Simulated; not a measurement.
# Zr2TiN3: the cost of one run

Method: DFT PBE, scalar-relativistic, plane waves, PAW.

## 1. Starting point

It takes space group P6_3/mmc (No. 194, hexagonal). Conventional cell: a = 3.280 Å, b = 3.280 Å, c = 16.949 Å, α = 90.00°, β = 90.00°, γ = 120.00°. Around Zr (site symmetry 3m) lie 6 N at 2.36 Å. Ti (site symmetry -6m2) has 6 N at 2.36 Å as nearest neighbours. Around N (site symmetry 3m) lie 3 Ti at 2.36 Å and 3 Zr at 2.36 Å. Around N (site symmetry -3m) lie 6 Zr at 2.36 Å.

Structure file:

```
CELL_PARAMETERS angstrom
3.27978 0.00000 0.00000
-1.63989 2.84038 0.00000
0.00000 0.00000 16.94872
ATOMIC_POSITIONS crystal
Zr 0.33333 0.66667 0.91667
Zr 0.33333 0.66667 0.58333
Zr 0.66667 0.33333 0.08333
Zr 0.66667 0.33333 0.41667
Ti 0.33333 0.66667 0.25000
Ti 0.66667 0.33333 0.75000
N 0.00000 0.00000 0.83333
N 0.00000 0.00000 0.16667
N 0.00000 0.00000 0.50000
N 0.00000 0.00000 0.00000
N 0.00000 0.00000 0.33333
N 0.00000 0.00000 0.66667
```

The start is an ordering of an alloy on its end members' structure types: elements ordered on the sites of the ZrN type, Ti/Zr on Zr (P6_3/mmc, No. 194).

## 2. Probe: one point on a coarse mesh

Contents of input.yaml:

```yaml
crystal:
  lattice:
    - [3.27978455, 0.0, 0.0]
    - [-1.63989228, 2.84037674, 0.0]
    - [0.0, 0.0, 16.94871915]
  atoms:
    - { symbol: Zr, position: [0.33333333, 0.66666667, 0.91666667] }
    - { symbol: Zr, position: [0.33333333, 0.66666667, 0.58333333] }
    - { symbol: Zr, position: [0.66666667, 0.33333333, 0.08333333] }
    - { symbol: Zr, position: [0.66666667, 0.33333333, 0.41666667] }
    - { symbol: Ti, position: [0.33333333, 0.66666667, 0.25], spin: 1.0 }
    - { symbol: Ti, position: [0.66666667, 0.33333333, 0.75], spin: 1.0 }
    - { symbol: "N", position: [0.0, 0.0, 0.83333333] }
    - { symbol: "N", position: [0.0, 0.0, 0.16666667] }
    - { symbol: "N", position: [0.0, 0.0, 0.5] }
    - { symbol: "N", position: [0.0, 0.0, 0.0] }
    - { symbol: "N", position: [0.0, 0.0, 0.33333333] }
    - { symbol: "N", position: [0.0, 0.0, 0.66666667] }
basis:
  ecutwfc: 420
kpoints:
  mp_grid: { grid: [6, 6, 1] }
hamiltonian:
  xc: pbe
scf:
  occupations: { method: gaussian, width: 0.1 }
  lower_state_search: "off"
output:
  forces: true
  stress: true
  eigenvalues: true
  populations: true
magnetization:
  spin_polarized: true
```

Started as:

```sh
$ dft run input.yaml --threads 1 --pin off --max-ram 2560MiB --backend cpu --events-out ev --progress --plain --runs-dir out
```

Q: Estimate wall time and peak memory on 1 thread of Intel Xeon at 2.60GHz (Ice Lake), shared host.

About 15 s, with a peak of 0.58 GiB.
